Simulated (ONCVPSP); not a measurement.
# Pseudopotential generation for molybdenum: ONCV, LDA (Perdew-Wang 92)

Aim: build the potential from the settings below, then test how well it stands in for the atom: other configurations, scattering, ghost states and the plane-wave cutoff that it needs.

The numbers are computed with ONCVPSP 4.0.1.1 (patched build) (LDA (Perdew-Wang 92), scalar-relativistic, spin-unpolarised reference atom).

**1. The design**

Typed settings, in words:

- element: molybdenum (Mo, Z = 42)
- type: optimised norm-conserving Vanderbilt (ONCV)
- frozen core: [Ar] 3d10 4s2
- valence charge: 12
- reference configuration: 4p6 4d5 5s1
- partial waves: 5s: rc 3.20 bohr, ncon 4, nbas 7, qcut 1.7 1/bohr, 3 projectors, debl 2.9 Ha; 4p: rc 1.60 bohr, ncon 5, nbas 9, qcut 8.5 1/bohr, 2 projectors, debl 1 Ha; 4d: rc 1.75 bohr, ncon 4, nbas 9, qcut 5.5 1/bohr, 2 projectors, debl 2.6 Ha
- local potential: polynomial inside 1.40 bohr (lpopt 5, dvloc0 0 Ha)
- core correction: polynomial model core, fcfact 0.5

The nodes and maxima of the atom's own shells, from an earlier all-electron run, set the scale for the radii.

All-electron outer shells of the reference configuration (LDA (PZ), scalar-relativistic, ld1.x):

```csv
shell,level (eV),outermost node (bohr),outermost maximum (bohr)
4s,-64.42,0.51,0.99
4p,-38.59,0.52,1.06
5s,-4.33,1.34,2.93
4d,-3.94,0.53,1.38
5p,-1.16,1.54,4.05
```

**2. Generation**

Mo.dat reads:

```
# ATOM AND REFERENCE CONFIGURATION
# atsym  z   nc   nv     iexc    psfile
  Mo 42.00    7    3  -001012      upf
#
#   n    l    f
    1    0    2.00
    2    0    2.00
    2    1    6.00
    3    0    2.00
    3    1    6.00
    3    2   10.00
    4    0    2.00
    4    1    6.00
    4    2    5.00
    5    0    1.00
#
# PSEUDOPOTENTIAL AND OPTIMIZATION
# lmax
    2
#
#   l,   rc,      ep,       ncon, nbas, qcut
    0    3.20    0.00    4    7    1.70
    1    1.60    0.00    5    9    8.50
    2    1.75    0.00    4    9    5.50
#
# LOCAL POTENTIAL
# lloc, lpopt,  rc(5),   dvloc0
    4    5    1.40    0.00
#
# VANDERBILT-KLEINMAN-BYLANDER PROJECTORs
# l, nproj, debl
    0    3    2.90
    1    2    1.00
    2    2    2.60
#
# MODEL CORE CHARGE
# icmod, fcfact, rcfact
    1    0.50    0.00
#
# LOG DERIVATIVE ANALYSIS
# epsh1, epsh2, depsh
   -3.00    5.00    0.02
#
# OUTPUT GRID
# rlmax, drl
    6.00    0.01
#
# TEST CONFIGURATIONS
# ncnf
    4
# nvcnf
#   n    l    f
    3
    4    1    6.00
    4    2    5.00
    5    0    0.00
#
    3
    4    1    6.00
    4    2    4.00
    5    0    0.00
#
    3
    4    1    6.00
    4    2    3.00
    5    0    0.00
#
    4
    4    1    6.00
    4    2    5.00
    5    0    0.00
    5    1    1.00
#
```

On the command line:

```sh
$ oncvpsp.x < Mo.dat > Mo.out
```

Output in Mo.out (without the consistency checks and plot data):

```text
ONCVPSP  (Optimized Norm-Conservinng Vanderbilt PSeudopotential)
scalar-relativistic version 4.0.1.1, modified

#   n    l    f        energy (Ha)
    1    0    2.00    -7.2745945E+02
    2    0    2.00    -1.0276783E+02
    2    1    6.00    -9.1942057E+01
    3    0    2.00    -1.7471346E+01
    3    1    6.00    -1.3923987E+01
    3    2   10.00    -8.1328390E+00
    4    0    2.00    -2.3675632E+00
    4    1    6.00    -1.4181508E+00
    4    2    5.00    -1.4452442E-01
    5    0    1.00    -1.5883059E-01

Reference configufation results
  iterations    26
  all-electron total energy (Ha)   -4.04441928D+03

Begin loop to  construct optimized pseudo wave functions
and semi-local pseudopoentials for all angular momenta

   Wellstate for l =  0  n =  8
     eigenvalue =   2.7412
     asymptotic potential =   3.2412
     half-point radius =  5.1965

   Wellstate for l =  0  n = 10
     eigenvalue =   5.6412
     asymptotic potential =   6.1412
     half-point radius =  5.2859

Calculating optimized projector #   1

 for l=   0

    Fraction of norm inside rc  0.449194
    Optimizing pswf for qcut=   1.70 a_B^-1,  ecut=   1.45 Ha
    Residual kinetic energy error=  6.63D-03 Ha

    Energy error per electron        Cutoff
         Ha          eV             Ha
         0.01000     0.27211        1.21
         0.00100     0.02721        6.55
         0.00010     0.00272       10.98
         0.00001     0.00027       13.81

Calculating optimized projector #   2

 for l=   0

    Fraction of norm inside rc  0.217611
    Optimizing pswf for qcut=   1.70 a_B^-1,  ecut=   1.45 Ha
    Residual kinetic energy error=  7.85D-01 Ha

    Energy error per electron        Cutoff
         Ha          eV             Ha
         0.01000     0.27211       10.87
         0.00100     0.02721       15.87
         0.00010     0.00272       18.49
         0.00001     0.00027       23.53

Calculating optimized projector #   3

 for l=   0

    Fraction of norm inside rc  0.146816
    Optimizing pswf for qcut=   1.70 a_B^-1,  ecut=   1.45 Ha
    Residual kinetic energy error=  1.26D+00 Ha

    Energy error per electron        Cutoff
         Ha          eV             Ha
         0.01000     0.27211       11.86
         0.00100     0.02721       18.65
         0.00010     0.00272       21.66
         0.00001     0.00027       23.44

WARNING wellstate: negative energy specified for n= 5 l=  1
WARNING scattering state with energy  0.25000000
WARNING will be used for the first projector

   Wellstate for l =  1  n =  5
     eigenvalue =   0.2500
     asymptotic potential =   0.7500
     half-point radius =  3.7955

Calculating optimized projector #   1

 for l=   1

    Fraction of norm inside rc  0.807768
    Optimizing pswf for qcut=   8.51 a_B^-1,  ecut=  36.19 Ha
    Residual kinetic energy error=  1.44D-05 Ha

    Energy error per electron        Cutoff
         Ha          eV             Ha
         0.01000     0.27211       17.87
         0.00100     0.02721       26.28
         0.00010     0.00272       31.79
         0.00001     0.00027       42.76

Calculating optimized projector #   2

 for l=   1

    Fraction of norm inside rc  0.077599
    Optimizing pswf for qcut=   8.51 a_B^-1,  ecut=  36.19 Ha
    Residual kinetic energy error=  5.95D-06 Ha

    Energy error per electron        Cutoff
         Ha          eV             Ha
         0.01000     0.27211        8.40
         0.00100     0.02721       23.14
         0.00010     0.00272       30.07
         0.00001     0.00027       35.08

   Wellstate for l =  2  n =  6
     eigenvalue =   2.4555
     asymptotic potential =   2.9555
     half-point radius =  3.5638

Calculating optimized projector #   1

 for l=   2

    Fraction of norm inside rc  0.485551
    Optimizing pswf for qcut=   5.50 a_B^-1,  ecut=  15.15 Ha
    Residual kinetic energy error=  1.99D-03 Ha

    Energy error per electron        Cutoff
         Ha          eV             Ha
         0.01000     0.27211       12.41
         0.00100     0.02721       17.81
         0.00010     0.00272       89.08
         0.00001     0.00027      104.75

Calculating optimized projector #   2

 for l=   2

    Fraction of norm inside rc  0.110535
    Optimizing pswf for qcut=   5.50 a_B^-1,  ecut=  15.15 Ha
    Residual kinetic energy error=  8.60D-03 Ha

    Energy error per electron        Cutoff
         Ha          eV             Ha
         0.01000     0.27211       14.84
         0.00100     0.02721       22.53
         0.00010     0.00272       66.38
         0.00001     0.00027      116.82

Construct Vanderbilt / Kleinmman-Bylander projectors

B matrix Hermiticity error, ll=   0
   1   2    6.9716E-05
   1   3    1.4402E-04
   2   3   -1.3297E-04

  Orthonormal projector coefficients  1.0414E+01  3.9068E+00  8.6324E-01

B matrix Hermiticity error, ll=   1
   1   2    1.8060E-04

  Orthonormal projector coefficients  6.1742E+00  7.1559E-01

B matrix Hermiticity error, ll=   2
   1   2   -2.0539E-04

  Orthonormal projector coefficients -4.8554E+00  3.5707E+00

Model core correction analysis
  based on d2Exc/dn_idn_j

d2excae - all-electron derivatives

   -2.643105D-02   -1.602847D-02   -2.695987D-03
   -1.602858D-02   -1.604876D-02   -7.508123D-03
   -2.695904D-03   -7.507430D-03   -9.408243D-03

d2excps - pseudofunction derivatives with no core correction

   -3.643703D-02   -2.001238D-02   -3.328217D-03
   -2.001287D-02   -1.831077D-02   -8.098234D-03
   -3.328203D-03   -8.097597D-03   -9.229713D-03

rms 2nd derivative error    3.923014E-03

Polynomial model core charge

d2excps - pseudofunction derivatives with core correction

   -2.695550D-02   -1.651261D-02   -2.946804D-03
   -1.651271D-02   -1.655173D-02   -7.831703D-03
   -2.946742D-03   -7.831051D-03   -9.133605D-03

rms 2nd derivative error    3.954576E-04

Pseudoatom total energy  -47.025291

Diagnostic tests using Vanderbilt-Kleinman-Bylander pseudopotentials
  1 or more projectors used as specified by nproj input data

   l    rcore       rmatch      e in        delta e   norm test  slope test

   0   3.2025832   3.2998205  -0.1588306  -0.0000003   1.0000070   1.0000117
   0   3.2025832   3.2998205   2.7411694   0.0000107   1.0001451   1.0001451
   0   3.2025832   3.2998205   5.6411694   0.0001157   1.0001351   1.0001351

   1   1.6000541   1.6486352  -1.4181508  -0.0000044   1.0001180   1.0001330
   1   1.6000541   1.6486352   0.2500000   0.0000128   1.0002913   1.0002913

   2   1.7502672   1.8034092  -0.1445244  -0.0000002   1.0000460   1.0000419
   2   1.7502672   1.8034092   2.4554756   0.0000275   1.0002221   1.0002221

 Testing for bound ghosts
   n   l    E NL Schr. Eq   E Basis Diag.   E Cutoff

   1   0       -0.158831       -0.158091     25.45

   2   1       -1.418155       -1.418104    154.58

   3   2       -0.144525       -0.136147    144.47

 Testing for highly-localized positive-energy ghosts
       l    <radius>/rc     E Basis Diag.   E Cutoff

       0        0.599019        1.420582     25.45  WARNING - GHOST(+)

Test configuration 0

   n   l     f        eae           eps        diff
   1   0  2.0000 -727.45945105
   2   0  2.0000 -102.76783304
   2   1  6.0000  -91.94205732
   3   0  2.0000  -17.47134622
   3   1  6.0000  -13.92398728
   3   2 10.0000   -8.13283902
   4   0  2.0000   -2.36756320
   4   1  6.0000   -1.41815083   -1.41815527   -4.44D-06
   4   2  5.0000   -0.14452442   -0.14452465   -2.30D-07
   5   0  1.0000   -0.15883059   -0.15883090   -3.04D-07

    Total energies and differences
      AE_ref= -4.04441928D+03  AE_tst= -4.04441928D+03  dif=  0.00D+00
      PS_ref= -4.70252907D+01  PS_tst= -4.70252907D+01  dif= -6.39D-14
      PSP excitation error=  6.39D-14

Test configuration 1

   n   l     f        eae           eps        diff
   1   0  2.0000 -727.71109662
   2   0  2.0000 -103.01559804
   2   1  6.0000  -92.19009425
   3   0  2.0000  -17.72022249
   3   1  6.0000  -14.17284827
   3   2 10.0000   -8.38138147
   4   0  2.0000   -2.61900844
   4   1  6.0000   -1.67066801   -1.66993990    7.28D-04
   4   2  5.0000   -0.39170803   -0.39197975   -2.72D-04

    Total energies and differences
      AE_ref= -4.04441928D+03  AE_tst= -4.04415550D+03  dif=  2.64D-01
      PS_ref= -4.70252907D+01  PS_tst= -4.67612521D+01  dif=  2.64D-01
      PSP excitation error= -2.55D-04

Test configuration 2

   n   l     f        eae           eps        diff
   1   0  2.0000 -728.14659595
   2   0  2.0000 -103.45544165
   2   1  6.0000  -92.62956631
   3   0  2.0000  -18.15775274
   3   1  6.0000  -14.61036340
   3   2 10.0000   -8.81934095
   4   0  2.0000   -3.04557726
   4   1  6.0000   -2.09099591   -2.09101309   -1.72D-05
   4   2  4.0000   -0.77384538   -0.77450915   -6.64D-04

    Total energies and differences
      AE_ref= -4.04441928D+03  AE_tst= -4.04357849D+03  dif=  8.41D-01
      PS_ref= -4.70252907D+01  PS_tst= -4.61838047D+01  dif=  8.41D-01
      PSP excitation error= -6.94D-04

Test configuration 3

   n   l     f        eae           eps        diff
   1   0  2.0000 -728.66601074
   2   0  2.0000 -103.98161505
   2   1  6.0000  -93.15524050
   3   0  2.0000  -18.67785828
   3   1  6.0000  -15.13042483
   3   2 10.0000   -9.34027545
   4   0  2.0000   -3.54196536
   4   1  6.0000   -2.57763578   -2.57903146   -1.40D-03
   4   2  3.0000   -1.21686539   -1.21821645   -1.35D-03

    Total energies and differences
      AE_ref= -4.04441928D+03  AE_tst= -4.04258764D+03  dif=  1.83D+00
      PS_ref= -4.70252907D+01  PS_tst= -4.51919319D+01  dif=  1.83D+00
      PSP excitation error= -1.72D-03

Test configuration 4

   n   l     f        eae           eps        diff
   1   0  2.0000 -727.50885334
   2   0  2.0000 -102.81559570
   2   1  6.0000  -91.98987221
   3   0  2.0000  -17.51984603
   3   1  6.0000  -13.97246770
   3   2 10.0000   -8.18116628
   4   0  2.0000   -2.41727614
   4   1  6.0000   -1.46818996   -1.46735041    8.40D-04
   4   2  5.0000   -0.19104618   -0.19127577   -2.30D-04
   5   1  1.0000   -0.06954637   -0.06955176   -5.39D-06

    Total energies and differences
      AE_ref= -4.04441928D+03  AE_tst= -4.04430017D+03  dif=  1.19D-01
      PS_ref= -4.70252907D+01  PS_tst= -4.69059782D+01  dif=  1.19D-01
      PSP excitation error= -1.97D-04
```

Run time: 5.7 s. Hardware: 1 thread of Neoverse-V1, shared host.

The projector energies used in the p channel were -1.418, 0.250 Ha; the program set a typed value aside.

Partial waves on a coarse radial grid (AE all-electron, PS pseudo):

```tsv
r (bohr)	4d AE	4d PS	4p AE	4p PS
0.160	-0.2503	0.0070	0.0001	0.0416
0.320	-0.3179	0.0491	-0.5363	0.1672
0.480	-0.0862	0.1434	-0.1598	0.3698
0.640	0.2024	0.2886	0.4076	0.6139
0.800	0.4387	0.4546	0.8060	0.8355
0.960	0.5982	0.6021	0.9894	0.9746
1.120	0.6893	0.7085	1.0137	1.0052
1.280	0.7293	0.7556	0.9447	0.9435
1.440	0.7346	0.7469	0.8321	0.8320
1.600	0.7178	0.7189	0.7068	0.7068
1.760	0.6879	0.6878	0.5860	0.5859
1.920	0.6507	0.6507	0.4776	0.4775
2.080	0.6102	0.6102	0.3845	0.3844
2.240	0.5688	0.5688	0.3067	0.3067
2.400	0.5280	0.5280	0.2430	0.2429
2.560	0.4887	0.4887	0.1915	0.1915
2.720	0.4514	0.4514	0.1503	0.1502
2.880	0.4163	0.4163	0.1175	0.1175
3.040	0.3835	0.3834	0.0917	0.0917
3.200	0.3529	0.3529	0.0713	0.0713
3.360	0.3246	0.3246	0.0554	0.0554
3.520	0.2984	0.2984	0.0430	0.0430
3.680	0.2742	0.2742	0.0333	0.0333
3.840	0.2518	0.2518	0.0257	0.0257
4.000	0.2312	0.2312	0.0199	0.0199
4.160	0.2122	0.2122	0.0154	0.0154
```

Densities times 4π (e/bohr³); a dash where the program caps the true core:

```tsv
r (bohr)	pseudo valence	true core	model core
0.160	0.4299	–	63.92
0.480	4.027	–	41.8
0.800	8.185	10.29	9.879
1.120	6.865	2.092	2.092
1.440	3.381	0.5677	0.5677
1.760	1.466	0.1396	0.1396
2.080	0.6798	0.03215	0.03215
2.400	0.3522	0.007192	0.007192
2.720	0.2017	0.001591	0.001591
3.040	0.1225	0.0003509	0.0003509
3.360	0.07705	7.745e-05	7.745e-05
3.680	0.04944	1.721e-05	1.721e-05
4.000	0.03207	3.833e-06	3.833e-06
```

**3. The configuration tests of the same run**

Energies count from the reference configuration 4p6 4d5 5s1; the error is all-electron less pseudo.

```tsv
valence configuration	charge	ΔE all-electron (eV)	error AE − PS (meV)
4p6 4d5 5s0	+1	7.178	-6.9
4p6 4d4 5s0	+2	22.879	-19
4p6 4d3 5s0	+3	49.841	-47
4p6 4d5 5s0 5p1	0	3.241	-5.4
```

**4. Logarithmic derivatives**

Taken from the files of the generation run. The phase is arctan(r·R′/R) of the radial function R, unwrapped, with energies in Ha. A pole is an energy at which the radial function vanishes at the test radius. The pseudo phase is shifted by a multiple of π to meet the all-electron one at the reference energy. Levels narrower than the energy grid can be missing from the poles. The last column is the largest difference on the grid between −0.5 and +0.5 Ha.

| channel | radius (bohr) | reference (Ha) | poles AE | poles PS | window around the reference with phases within 0.05 rad (Ha) | largest difference near zero (rad) |
| --- | --- | --- | --- | --- | --- | --- |
| s | 3.24 | -0.16 | -2.36, 0.46, 3.28 | 0.46, 1.45, 3.28 | -2.3 to 1.2 | 0.002 |
| p | 1.62 | -1.42 | -0.35 | -0.35 | the whole range | 0.000 |
| d | 1.77 | -0.14 | 1.15 | 1.15 | the whole range | 0.000 |

Phases (rad) along the scan:

```tsv
E (Ha)	s AE	s PS	d AE	d PS
-2.98	1.416	-1.725	1.237	1.237
-2.54	1.396	-1.742	1.189	1.190
-2.10	-1.764	-1.767	1.117	1.118
-1.66	-1.803	-1.804	0.997	0.997
-1.22	-1.872	-1.873	0.753	0.754
-0.78	-2.050	-2.051	0.162	0.163
-0.34	-3.199	-3.200	-0.739	-0.739
0.10	-4.515	-4.515	-1.210	-1.210
0.54	-4.742	-4.744	-1.417	-1.417
0.98	-4.910	-4.920	-1.536	-1.536
1.42	-5.489	-6.987	-1.621	-1.621
1.86	-7.422	-10.553	-1.698	-1.698
2.30	-7.700	-10.841	-1.783	-1.783
2.74	-7.790	-10.932	-1.899	-1.899
3.18	-7.843	-10.985	-2.098	-2.097
3.62	-7.889	-11.031	-2.544	-2.534
4.06	-7.944	-11.086	-3.433	-3.406
4.50	-8.050	-11.192	-4.058	-4.036
4.94	-8.610	-11.753	-4.316	-4.300
```

**5. Convergence and ghost test**

Read off the output, the cutoffs (Ha) at which the residual kinetic energy of the hardest occupied pseudo-wave falls to 1 and 0.1 mHa per electron: 26 Ha and 89 Ha.

The program's own ghost test: no bound ghost flagged; GHOST(+) flagged for s at 38.7 eV.

Cutoff (Ha) at which the first wave of each channel reaches a given error (Ha per electron):

```tsv
error	s	p	d
1.0e-02	1.2	17.9	12.4
3.2e-03	2.0	22.7	14.3
1.0e-03	6.5	26.3	17.8
3.2e-04	9.8	29.3	44.5
1.0e-04	11.0	31.8	89.1
3.2e-05	12.0	34.4	98.6
1.0e-05	13.8	42.8	104.8
```

**6. Summary of results**

| quantity | value |
| --- | --- |
| cutoffs for 1 and 0.1 mHa per electron, occupied waves | 26 Ha and 89 Ha |
| bound ghosts | none found |
| GHOST(+) flags | s at 39 eV |
| largest test error (AE − PS) | -47 meV, for 4p6 4d3 5s0 |
| largest phase difference near zero energy, channels read | 0.002 rad |
| rms error of d²Exc/dn², without and with the model core | 3.92 and 0.40 mHa |
| projector energies reset by the program | p: -1.418, 0.250 Ha |

What this shows: The worst unpolarised test, 4p6 4d3 5s0, is off by 47 meV on 49.8 eV; by total energies transferability rates as fair. That test lies far up in energy; among those under 40 eV, nearer to bonding, the largest error is 19 meV. It counts as of middling hardness, with 26 Ha needed at the looser tolerance. The tighter tolerance needs 89 Ha, and converged work needs a cutoff nearer that. At the looser tolerance the 4p wave is the slowest; 4d needs 18 Ha. The program's ghost test flags no bound state. Near zero energy the phases of the channels with partial waves agree within 0.002 rad. The pseudo curves have a pole with no partner nearby in the atom's: s at 1.45 Ha. At positive energy that is a spurious or a displaced resonance. The program also flags highly localised states, GHOST(+) (s).
